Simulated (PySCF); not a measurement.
# C₄H₇NSi: core binding energies at several levels of theory, part 4 of 4

PySCF 2.14.0. Atoms count from 0.

### 9 Core-electron binding energies: SCAN, X2C

The job: settings as JSON, then the geometry in Å.

```
{"job": {"kind": "xps", "basis": "def2-TZVP"}, "charge": 0, "multiplicity": 1}
C      2.063839     0.203182    -0.446168
Si     0.543416     0.106430     0.625753
C     -0.758148    -1.173743     0.323990
C     -1.147378     0.237677    -0.198629
C     -2.233045     0.924948     0.432544
N     -3.099023     1.479068     0.971133
H      2.441326     1.235279    -0.501856
H      1.826353    -0.134977    -1.465801
H      2.867407    -0.437241    -0.050613
H      0.634901     0.676406     1.991082
H     -1.353935    -1.540227     1.166735
H     -0.622403    -1.931240    -0.455208
H     -1.152128     0.344809    -1.290904
```

Level: delta-SCF UKS SCAN, def2-TZVP on the ionised atom, pcseg-1 elsewhere, spin-free X2C.

The log of the run:

```text
ground state, core basis on atom 0 (C), 140 functions
  cycle   1  E = -501.23336336  |g| = 6.00e-01
  cycle   2  E = -501.03036939  |g| = 1.07e+00
  cycle   3  E = -501.29844901  |g| = 3.55e-01
  cycle   4  E = -501.32807193  |g| = 5.06e-02
  cycle   5  E = -501.32863639  |g| = 2.62e-02
  cycle   6  E = -501.32882512  |g| = 6.41e-03
  cycle   7  E = -501.32883486  |g| = 2.45e-03
  cycle   8  E = -501.32883501  |g| = 5.77e-04
  cycle   9  E = -501.32883463  |g| = 1.61e-04
  E(ground) = -501.37135121 Eh
hole in C 1s of atom 0
  cycle   1  E = -490.06821374  |g| = 1.46e+00
  cycle   2  E = -489.30309001  |g| = 1.68e+00
  cycle   3  E = -490.49455691  |g| = 4.75e-01
  cycle   4  E = -490.54212566  |g| = 3.91e-01
  cycle   5  E = -490.60609270  |g| = 1.80e-01
  cycle   6  E = -490.62034509  |g| = 5.10e-02
  cycle   7  E = -490.62176241  |g| = 1.22e-02
  cycle   8  E = -490.62184550  |g| = 3.42e-03
  cycle   9  E = -490.62185459  |g| = 1.69e-03
  cycle  10  E = -490.62185784  |g| = 8.03e-04
  cycle  11  E = -490.62185782  |g| = 3.08e-04
  E(ion) = -490.66263684 Eh   <S^2> = 0.7660   hole on atom = 1.000   binding energy = 291.399 eV
ground state, core basis on atom 1 (Si), 142 functions
  cycle   1  E = -501.35960610  |g| = 4.19e-02
  cycle   2  E = -501.35948304  |g| = 4.00e-02
  cycle   3  E = -501.35974937  |g| = 2.01e-02
  cycle   4  E = -501.35983842  |g| = 7.11e-03
  cycle   5  E = -501.35985058  |g| = 7.83e-04
  cycle   6  E = -501.35984969  |g| = 3.32e-04
  E(ground) = -501.36076505 Eh
hole in Si 1s of atom 1
  cycle   1  E = -432.39563129  |g| = 2.96e+00
  cycle   2  E = -432.03889666  |g| = 1.92e+00
  cycle   3  E = -432.47355525  |g| = 1.17e+00
  cycle   4  E = -433.20794392  |g| = 5.33e-01
  cycle   5  E = -433.25170231  |g| = 4.27e-01
  cycle   6  E = -433.34284626  |g| = 4.69e-02
  cycle   7  E = -433.34378149  |g| = 2.57e-02
  cycle   8  E = -433.34415420  |g| = 4.42e-03
  cycle   9  E = -433.34416412  |g| = 1.86e-03
  cycle  10  E = -433.34416616  |g| = 9.08e-04
  cycle  11  E = -433.34416606  |g| = 3.32e-04
  E(ion) = -433.35275643 Eh   <S^2> = 0.7529   hole on atom = 1.000   binding energy = 1850.592 eV
hole in Si 2p of atom 1
  cycle   1  E = -497.06895020  |g| = 1.19e+00
  cycle   2  E = -496.62267780  |g| = 1.26e+00
  cycle   3  E = -497.19934384  |g| = 5.94e-01
  cycle   4  E = -497.34467231  |g| = 3.35e-01
  cycle   5  E = -497.38580175  |g| = 1.41e-01
  cycle   6  E = -497.39549331  |g| = 4.17e-02
  cycle   7  E = -497.39646813  |g| = 7.30e-03
  cycle   8  E = -497.39649460  |g| = 2.20e-03
  cycle   9  E = -497.39649902  |g| = 9.89e-04
  cycle  10  E = -497.39649874  |g| = 3.66e-04
  E(ion) = -497.40911490 Eh   <S^2> = 0.7522   hole on atom = 1.003   binding energy = 107.530 eV
  2p3/2 = 107.295 eV   2p1/2 = 107.906 eV
ground state, core basis on atom 2 (C), 140 functions
  cycle   1  E = -501.33129395  |g| = 2.71e-02
  cycle   2  E = -501.33112400  |g| = 3.59e-02
  cycle   3  E = -501.33144671  |g| = 1.48e-02
  cycle   4  E = -501.33149057  |g| = 5.78e-03
  cycle   5  E = -501.33149737  |g| = 1.41e-03
  cycle   6  E = -501.33149815  |g| = 2.95e-04
  E(ground) = -501.37380897 Eh
hole in C 1s of atom 2
  cycle   1  E = -490.06784619  |g| = 1.48e+00
  cycle   2  E = -489.05858436  |g| = 1.87e+00
  cycle   3  E = -490.42967875  |g| = 6.54e-01
  cycle   4  E = -490.42615752  |g| = 6.61e-01
  cycle   5  E = -490.63041686  |g| = 1.16e-01
  cycle   6  E = -490.63655483  |g| = 3.23e-02
  cycle   7  E = -490.63710435  |g| = 7.09e-03
  cycle   8  E = -490.63713547  |g| = 3.63e-03
  cycle   9  E = -490.63714550  |g| = 1.66e-03
  cycle  10  E = -490.63714906  |g| = 7.67e-04
  cycle  11  E = -490.63714984  |g| = 3.56e-04
  E(ion) = -490.67786928 Eh   <S^2> = 0.7707   hole on atom = 1.000   binding energy = 291.051 eV
ground state, core basis on atom 3 (C), 140 functions
  cycle   1  E = -501.33203483  |g| = 1.95e-02
  cycle   2  E = -501.33191913  |g| = 2.85e-02
  cycle   3  E = -501.33211338  |g| = 9.17e-03
  cycle   4  E = -501.33212822  |g| = 5.06e-03
  cycle   5  E = -501.33213358  |g| = 8.48e-04
  cycle   6  E = -501.33213271  |g| = 2.03e-04
  E(ground) = -501.37481912 Eh
hole in C 1s of atom 3
  cycle   1  E = -490.04624337  |g| = 1.48e+00
  cycle   2  E = -488.68153333  |g| = 2.13e+00
  cycle   3  E = -490.20362244  |g| = 9.33e-01
  cycle   4  E = -490.46621007  |g| = 5.64e-01
  cycle   5  E = -490.60984373  |g| = 9.92e-02
  cycle   6  E = -490.61395480  |g| = 2.70e-02
  cycle   7  E = -490.61433808  |g| = 7.90e-03
  cycle   8  E = -490.61438292  |g| = 3.80e-03
  cycle   9  E = -490.61439726  |g| = 2.03e-03
  cycle  10  E = -490.61440603  |g| = 1.17e-03
  cycle  11  E = -490.61440952  |g| = 6.47e-04
  cycle  12  E = -490.61440950  |g| = 4.06e-04
  E(ion) = -490.65480719 Eh   <S^2> = 0.7705   hole on atom = 1.000   binding energy = 291.706 eV
ground state, core basis on atom 4 (C), 140 functions
  cycle   1  E = -501.33311740  |g| = 1.88e-02
  cycle   2  E = -501.33291813  |g| = 3.44e-02
  cycle   3  E = -501.33316421  |g| = 1.19e-02
  cycle   4  E = -501.33319349  |g| = 3.98e-03
  cycle   5  E = -501.33319700  |g| = 3.99e-04
  E(ground) = -501.37764421 Eh
hole in C 1s of atom 4
  cycle   1  E = -490.06600966  |g| = 1.47e+00
  cycle   2  E = -486.33371525  |g| = 2.56e+00
  cycle   3  E = -489.84411330  |g| = 1.06e+00
  cycle   4  E = -490.26513186  |g| = 8.87e-01
  cycle   5  E = -490.57484294  |g| = 2.34e-01
  cycle   6  E = -490.59380640  |g| = 1.22e-01
  cycle   7  E = -490.60187148  |g| = 2.95e-02
  cycle   8  E = -490.60237312  |g| = 1.02e-02
  cycle   9  E = -490.60249078  |g| = 5.43e-03
  cycle  10  E = -490.60254552  |g| = 4.19e-03
  cycle  11  E = -490.60259350  |g| = 1.86e-03
  cycle  12  E = -490.60260298  |g| = 9.48e-04
  cycle  13  E = -490.60260319  |g| = 3.45e-04
  E(ion) = -490.64453360 Eh   <S^2> = 0.8044   hole on atom = 1.000   binding energy = 292.063 eV
ground state, core basis on atom 5 (N), 140 functions
  cycle   1  E = -501.34231238  |g| = 3.31e-02
  cycle   2  E = -501.34086135  |g| = 8.73e-02
  cycle   3  E = -501.34250942  |g| = 1.09e-02
  cycle   4  E = -501.34253581  |g| = 3.53e-03
  cycle   5  E = -501.34253787  |g| = 8.72e-04
  cycle   6  E = -501.34253901  |g| = 2.30e-04
  E(ground) = -501.38361547 Eh
hole in N 1s of atom 5
  cycle   1  E = -485.77687143  |g| = 1.79e+00
  cycle   2  E = -483.22450209  |g| = 2.45e+00
  cycle   3  E = -486.01921220  |g| = 8.53e-01
  cycle   4  E = -486.38889470  |g| = 4.05e-01
  cycle   5  E = -486.44715464  |g| = 2.29e-01
  cycle   6  E = -486.46809421  |g| = 4.83e-02
  cycle   7  E = -486.46940707  |g| = 1.76e-02
  cycle   8  E = -486.46960839  |g| = 9.12e-03
  cycle   9  E = -486.46969681  |g| = 4.57e-03
  cycle  10  E = -486.46973500  |g| = 3.42e-03
  cycle  11  E = -486.46974630  |g| = 9.94e-04
  cycle  12  E = -486.46974830  |g| = 3.41e-04
  E(ion) = -486.51029758 Eh   <S^2> = 0.8013   hole on atom = 1.000   binding energy = 404.724 eV
```

Wall time 41 s (1 thread of Arm Neoverse V2, shared host); peak memory 0.47 GiB.

The holes in one table. −ε is the ground-state orbital energy:

| hole | stands for | environment | ΔSCF (eV; 2p as the shell's mean) | −ε (eV) | ⟨S²⟩ |
| --- | --- | --- | --- | --- | --- |
| C1s on C0 | C0 | methyl carbon bonded to Si | 291.40 | 274.0 | 0.766 |
| Si1s on Si1 | Si1 | silicon bonded to 3 C, H, in a 3-membered ring | 1850.59 | 1794.8 | 0.753 |
| Si2p on Si1 | Si1 | silicon bonded to 3 C, H, in a 3-membered ring | 107.50 | 96.8 | 0.752 |
| C1s on C2 | C2 | three-membered-ring carbon | 291.05 | 274.1 | 0.771 |
| C1s on C3 | C3 | three-membered-ring carbon | 291.71 | 274.7 | 0.771 |
| C1s on C4 | C4 | nitrile carbon | 292.06 | 274.2 | 0.804 |
| N1s on N5 | N5 | nitrile nitrogen | 404.72 | 385.3 | 0.801 |

With the spin-orbit splitting: Si1 2p3/2 107.29, 2p1/2 107.91 eV. The table gives each 2p level as the mean over the whole 2p shell (two parts 2p3/2, one part 2p1/2), which differs a little from the single hole in the log.

### 10 X-ray photoelectron lines: SCAN, non-relativistic

Same as in step 9 but for these lines:

```diff
@@ -1,2 +1,2 @@
-{"job": {"kind": "xps", "basis": "def2-TZVP"}, "charge": 0, "multiplicity": 1}
+{"job": {"kind": "xps", "x2c": false}, "charge": 0, "multiplicity": 1}
 C      2.063839     0.203182    -0.446168
```

Method: delta-SCF UKS SCAN, pcX-2 on the ionised atom, pcseg-1 elsewhere, non-relativistic.

The log of the run:

```text
ground state, core basis on atom 0 (C), 154 functions
  cycle   1  E = -500.59672809  |g| = 6.02e-01
  cycle   2  E = -500.39469956  |g| = 1.06e+00
  cycle   3  E = -500.66186201  |g| = 3.56e-01
  cycle   4  E = -500.69145441  |g| = 5.40e-02
  cycle   5  E = -500.69208890  |g| = 2.75e-02
  cycle   6  E = -500.69229442  |g| = 6.46e-03
  cycle   7  E = -500.69230507  |g| = 2.52e-03
  cycle   8  E = -500.69230594  |g| = 5.90e-04
  cycle   9  E = -500.69230672  |g| = 1.63e-04
  E(ground) = -500.73462371 Eh
hole in C 1s of atom 0
  cycle   1  E = -489.43462078  |g| = 1.50e+00
  cycle   2  E = -488.63115275  |g| = 1.84e+00
  cycle   3  E = -489.90547566  |g| = 4.27e-01
  cycle   4  E = -489.91902615  |g| = 4.01e-01
  cycle   5  E = -489.98964257  |g| = 1.76e-01
  cycle   6  E = -490.00290357  |g| = 5.19e-02
  cycle   7  E = -490.00431651  |g| = 1.26e-02
  cycle   8  E = -490.00439978  |g| = 4.98e-03
  cycle   9  E = -490.00441697  |g| = 1.54e-03
  cycle  10  E = -490.00441774  |g| = 9.03e-04
  cycle  11  E = -490.00441915  |g| = 3.12e-04
  E(ion) = -490.04528604 Eh   <S^2> = 0.7674   hole on atom = 1.000   binding energy = 290.872 eV
ground state, core basis on atom 1 (Si), 165 functions
  cycle   1  E = -500.73314692  |g| = 2.81e-02
  cycle   2  E = -500.73308331  |g| = 2.53e-02
  cycle   3  E = -500.73319251  |g| = 1.60e-02
  cycle   4  E = -500.73323137  |g| = 1.05e-02
  cycle   5  E = -500.73325749  |g| = 1.07e-03
  cycle   6  E = -500.73325850  |g| = 2.79e-04
  E(ground) = -500.73472043 Eh
hole in Si 1s of atom 1
  cycle   1  E = -431.95588413  |g| = 4.32e+00
  cycle   2  E = -431.61859572  |g| = 2.32e+00
  cycle   3  E = -431.85866907  |g| = 1.36e+00
  cycle   4  E = -432.76355248  |g| = 7.11e-01
  cycle   5  E = -432.87358804  |g| = 5.40e-01
  cycle   6  E = -433.01670235  |g| = 6.38e-02
  cycle   7  E = -433.01812475  |g| = 4.39e-02
  cycle   8  E = -433.01921699  |g| = 8.08e-03
  cycle   9  E = -433.01924581  |g| = 2.93e-03
  cycle  10  E = -433.01924956  |g| = 1.15e-03
  cycle  11  E = -433.01925152  |g| = 4.34e-04
  E(ion) = -433.02729484 Eh   <S^2> = 0.7531   hole on atom = 1.000   binding energy = 1842.413 eV
hole in Si 2p of atom 1
  cycle   1  E = -496.44558438  |g| = 1.24e+00
  cycle   2  E = -496.00199524  |g| = 1.33e+00
  cycle   3  E = -496.59553356  |g| = 5.78e-01
  cycle   4  E = -496.72513728  |g| = 3.42e-01
  cycle   5  E = -496.76728685  |g| = 1.46e-01
  cycle   6  E = -496.77778559  |g| = 4.15e-02
  cycle   7  E = -496.77872840  |g| = 8.53e-03
  cycle   8  E = -496.77876376  |g| = 2.71e-03
  cycle   9  E = -496.77876794  |g| = 1.06e-03
  cycle  10  E = -496.77876786  |g| = 4.22e-04
  E(ion) = -496.79090467 Eh   <S^2> = 0.7526   hole on atom = 1.002   binding energy = 107.317 eV
  2p3/2 = 107.081 eV   2p1/2 = 107.698 eV
ground state, core basis on atom 2 (C), 154 functions
  cycle   1  E = -500.69450969  |g| = 4.49e-02
  cycle   2  E = -500.69436636  |g| = 3.36e-02
  cycle   3  E = -500.69452591  |g| = 2.59e-02
  cycle   4  E = -500.69463916  |g| = 1.50e-02
  cycle   5  E = -500.69469240  |g| = 2.47e-03
  cycle   6  E = -500.69469343  |g| = 3.69e-04
  E(ground) = -500.73677347 Eh
hole in C 1s of atom 2
  cycle   1  E = -489.43385115  |g| = 1.51e+00
  cycle   2  E = -488.36874511  |g| = 2.04e+00
  cycle   3  E = -489.85218817  |g| = 5.95e-01
  cycle   4  E = -489.78479809  |g| = 6.93e-01
  cycle   5  E = -490.01338377  |g| = 1.15e-01
  cycle   6  E = -490.01913106  |g| = 3.13e-02
  cycle   7  E = -490.01963537  |g| = 8.34e-03
  cycle   8  E = -490.01967160  |g| = 4.24e-03
  cycle   9  E = -490.01968406  |g| = 1.71e-03
  cycle  10  E = -490.01968750  |g| = 8.25e-04
  cycle  11  E = -490.01968824  |g| = 3.57e-04
  E(ion) = -490.06052525 Eh   <S^2> = 0.7725   hole on atom = 1.000   binding energy = 290.516 eV
ground state, core basis on atom 3 (C), 154 functions
  cycle   1  E = -500.69531810  |g| = 4.12e-02
  cycle   2  E = -500.69523711  |g| = 2.51e-02
  cycle   3  E = -500.69523215  |g| = 2.56e-02
  cycle   4  E = -500.69535542  |g| = 1.31e-02
  cycle   5  E = -500.69539613  |g| = 1.02e-03
  cycle   6  E = -500.69539643  |g| = 2.06e-04
  E(ground) = -500.73788003 Eh
hole in C 1s of atom 3
  cycle   1  E = -489.41208859  |g| = 1.52e+00
  cycle   2  E = -487.99756932  |g| = 2.28e+00
  cycle   3  E = -489.63103931  |g| = 8.86e-01
  cycle   4  E = -489.82112301  |g| = 6.11e-01
  cycle   5  E = -489.99225466  |g| = 9.96e-02
  cycle   6  E = -489.99610184  |g| = 2.63e-02
  cycle   7  E = -489.99646061  |g| = 9.07e-03
  cycle   8  E = -489.99651519  |g| = 4.02e-03
  cycle   9  E = -489.99653125  |g| = 2.21e-03
  cycle  10  E = -489.99654140  |g| = 1.19e-03
  cycle  11  E = -489.99654489  |g| = 6.16e-04
  cycle  12  E = -489.99654551  |g| = 3.23e-04
  E(ion) = -490.03704667 Eh   <S^2> = 0.7725   hole on atom = 1.000   binding energy = 291.185 eV
ground state, core basis on atom 4 (C), 154 functions
  cycle   1  E = -500.69725164  |g| = 4.11e-02
  cycle   2  E = -500.69701944  |g| = 3.63e-02
  cycle   3  E = -500.69690644  |g| = 4.24e-02
  cycle   4  E = -500.69730727  |g| = 7.43e-03
  cycle   5  E = -500.69732433  |g| = 5.41e-04
  cycle   6  E = -500.69732173  |g| = 1.38e-04
  E(ground) = -500.74150927 Eh
hole in C 1s of atom 4
  cycle   1  E = -489.43154897  |g| = 1.50e+00
  cycle   2  E = -485.53668413  |g| = 2.74e+00
  cycle   3  E = -489.23403857  |g| = 1.06e+00
  cycle   4  E = -489.61259792  |g| = 9.27e-01
  cycle   5  E = -489.95784194  |g| = 2.29e-01
  cycle   6  E = -489.97599219  |g| = 1.25e-01
  cycle   7  E = -489.98417360  |g| = 3.11e-02
  cycle   8  E = -489.98473114  |g| = 1.05e-02
  cycle   9  E = -489.98485447  |g| = 5.80e-03
  cycle  10  E = -489.98492021  |g| = 4.43e-03
  cycle  11  E = -489.98496904  |g| = 2.07e-03
  cycle  12  E = -489.98498207  |g| = 1.02e-03
  cycle  13  E = -489.98498341  |g| = 4.16e-04
  E(ion) = -490.02697764 Eh   <S^2> = 0.8121   hole on atom = 1.000   binding energy = 291.557 eV
ground state, core basis on atom 5 (N), 154 functions
  cycle   1  E = -500.70630461  |g| = 5.00e-02
  cycle   2  E = -500.70547270  |g| = 6.71e-02
  cycle   3  E = -500.70603152  |g| = 4.29e-02
  cycle   4  E = -500.70642136  |g| = 8.25e-03
  cycle   5  E = -500.70644035  |g| = 9.85e-04
  cycle   6  E = -500.70644099  |g| = 3.31e-04
  E(ground) = -500.74724283 Eh
hole in N 1s of atom 5
  cycle   1  E = -485.14660801  |g| = 1.84e+00
  cycle   2  E = -482.53706627  |g| = 2.65e+00
  cycle   3  E = -485.46194582  |g| = 8.05e-01
  cycle   4  E = -485.74703292  |g| = 4.80e-01
  cycle   5  E = -485.84489655  |g| = 2.09e-01
  cycle   6  E = -485.86045590  |g| = 5.30e-02
  cycle   7  E = -485.86185302  |g| = 1.84e-02
  cycle   8  E = -485.86207985  |g| = 8.92e-03
  cycle   9  E = -485.86215904  |g| = 4.50e-03
  cycle  10  E = -485.86219423  |g| = 3.03e-03
  cycle  11  E = -485.86220320  |g| = 9.32e-04
  cycle  12  E = -485.86220448  |g| = 3.37e-04
  E(ion) = -485.90259371 Eh   <S^2> = 0.8039   hole on atom = 1.000   binding energy = 403.943 eV
```

Run time: 44 s. Hardware: 1 thread of Arm Neoverse V2, shared host; peak memory 0.55 GiB.

Binding energies by hole, beside the orbital energy of the ground state; the difference holds orbital relaxation and, for a density functional, its self-interaction error:

| hole | stands for | environment | ΔSCF (eV; 2p as the shell's mean) | −ε (eV) | ⟨S²⟩ |
| --- | --- | --- | --- | --- | --- |
| C1s on C0 | C0 | methyl carbon bonded to Si | 290.87 | 274.0 | 0.767 |
| Si1s on Si1 | Si1 | silicon bonded to 3 C, H, in a 3-membered ring | 1842.41 | 1789.7 | 0.753 |
| Si2p on Si1 | Si1 | silicon bonded to 3 C, H, in a 3-membered ring | 107.29 | 96.8 | 0.753 |
| C1s on C2 | C2 | three-membered-ring carbon | 290.52 | 274.1 | 0.772 |
| C1s on C3 | C3 | three-membered-ring carbon | 291.18 | 274.7 | 0.772 |
| C1s on C4 | C4 | nitrile carbon | 291.56 | 274.2 | 0.812 |
| N1s on N5 | N5 | nitrile nitrogen | 403.94 | 385.3 | 0.804 |

With the spin-orbit splitting: Si1 2p3/2 107.08, 2p1/2 107.70 eV. The table gives each 2p level as the mean over the whole 2p shell (two parts 2p3/2, one part 2p1/2), which differs a little from the single hole in the log.

### 11 What came out

The summary covers parts 1 to 4.

| quantity | value |
| --- | --- |
| point group | C1 |
| rotational constants (main isotopes) | 7.31, 1.59, 1.48 GHz |
| C1s binding energies, SCAN/pcX-2 | C4 291.66, C3 291.29, C0 290.98, C2 290.62 eV |
| Si1s binding energies, SCAN/pcX-2 | Si1 1846.76 eV |
| Si2p binding energies, SCAN/pcX-2 | Si1 107.25 eV |
| N1s binding energies, SCAN/pcX-2 | N5 404.15 eV |
| C1s binding energies, B3LYP/pcX-2 | C4 291.87, C3 291.28, C0 291.04, C2 290.65 eV |
| Si1s binding energies, B3LYP/pcX-2 | Si1 1845.40 eV |
| Si2p binding energies, B3LYP/pcX-2 | Si1 107.18 eV |
| N1s binding energies, B3LYP/pcX-2 | N5 404.24 eV |
| C1s binding energies, PBE0/pcX-2 | C4 291.33, C3 290.84, C0 290.52, C2 290.18 eV |
| Si1s binding energies, PBE0/pcX-2 | Si1 1844.58 eV |
| Si2p binding energies, PBE0/pcX-2 | Si1 106.87 eV |
| N1s binding energies, PBE0/pcX-2 | N5 403.74 eV |
| C1s binding energies, PBE/pcX-2 | C4 290.73, C3 290.46, C0 290.13, C2 289.81 eV |
| Si1s binding energies, PBE/pcX-2 | Si1 1843.41 eV |
| Si2p binding energies, PBE/pcX-2 | Si1 106.50 eV |
| N1s binding energies, PBE/pcX-2 | N5 403.29 eV |
| C1s binding energies, HF/pcX-2 (standing for 3 of 4 atoms) | C3 290.99, C0 290.86, C2 290.36 eV |
| Si1s binding energies, HF/pcX-2 | Si1 1847.65 eV |
| Si2p binding energies, HF/pcX-2 | Si1 106.69 eV |
| C1s binding energies, SCAN/pcX-1 | C4 291.69, C3 291.30, C0 290.97, C2 290.61 eV |
| Si1s binding energies, SCAN/pcX-1 | Si1 1846.85 eV |
| Si2p binding energies, SCAN/pcX-1 | Si1 107.44 eV |
| N1s binding energies, SCAN/pcX-1 | N5 404.20 eV |
| C1s binding energies, SCAN/def2-TZVP | C4 292.06, C3 291.71, C0 291.40, C2 291.05 eV |
| Si1s binding energies, SCAN/def2-TZVP | Si1 1850.59 eV |
| Si2p binding energies, SCAN/def2-TZVP | Si1 107.50 eV |
| N1s binding energies, SCAN/def2-TZVP | N5 404.72 eV |
| C1s binding energies, SCAN/pcX-2, non-relativistic | C4 291.56, C3 291.18, C0 290.87, C2 290.52 eV |
| Si1s binding energies, SCAN/pcX-2, non-relativistic | Si1 1842.41 eV |
| Si2p binding energies, SCAN/pcX-2, non-relativistic | Si1 107.29 eV |
| N1s binding energies, SCAN/pcX-2, non-relativistic | N5 403.94 eV |

**Reading.** Single values in the summary come from the first sound run of each kind (SCAN/pcX-2), which need not be the best level. The start of the PBE0/def2-SVP relaxation was shaken at random by about 0.01 Å, so part of the energy gained, and of the first lengths quoted, undoes that. At SCAN/pcX-2: The C1s levels kept as sound span 1.04 eV, from C2 (three-membered-ring carbon) up to C4 (nitrile carbon). At PBE0/pcX-2: C4 (nitrile carbon) binds its C1s electron 1.15 eV more tightly than C2 (three-membered-ring carbon). At PBE/pcX-2: C4 (nitrile carbon) binds its C1s electron 0.93 eV more tightly than C2 (three-membered-ring carbon). At HF/pcX-2: C3 (three-membered-ring carbon) binds its C1s electron 0.63 eV more tightly than C2 (three-membered-ring carbon). Only 3 of the 4 C atoms are covered by sound results. At SCAN/pcX-1: The C1s levels kept as sound span 1.08 eV, from C2 (three-membered-ring carbon) up to C4 (nitrile carbon). At SCAN/def2-TZVP: The C1s levels kept as sound span 1.01 eV, from C2 (three-membered-ring carbon) up to C4 (nitrile carbon). At SCAN/pcX-2, non-relativistic: C4 (nitrile carbon) binds its C1s electron 1.04 eV more tightly than C2 (three-membered-ring carbon).
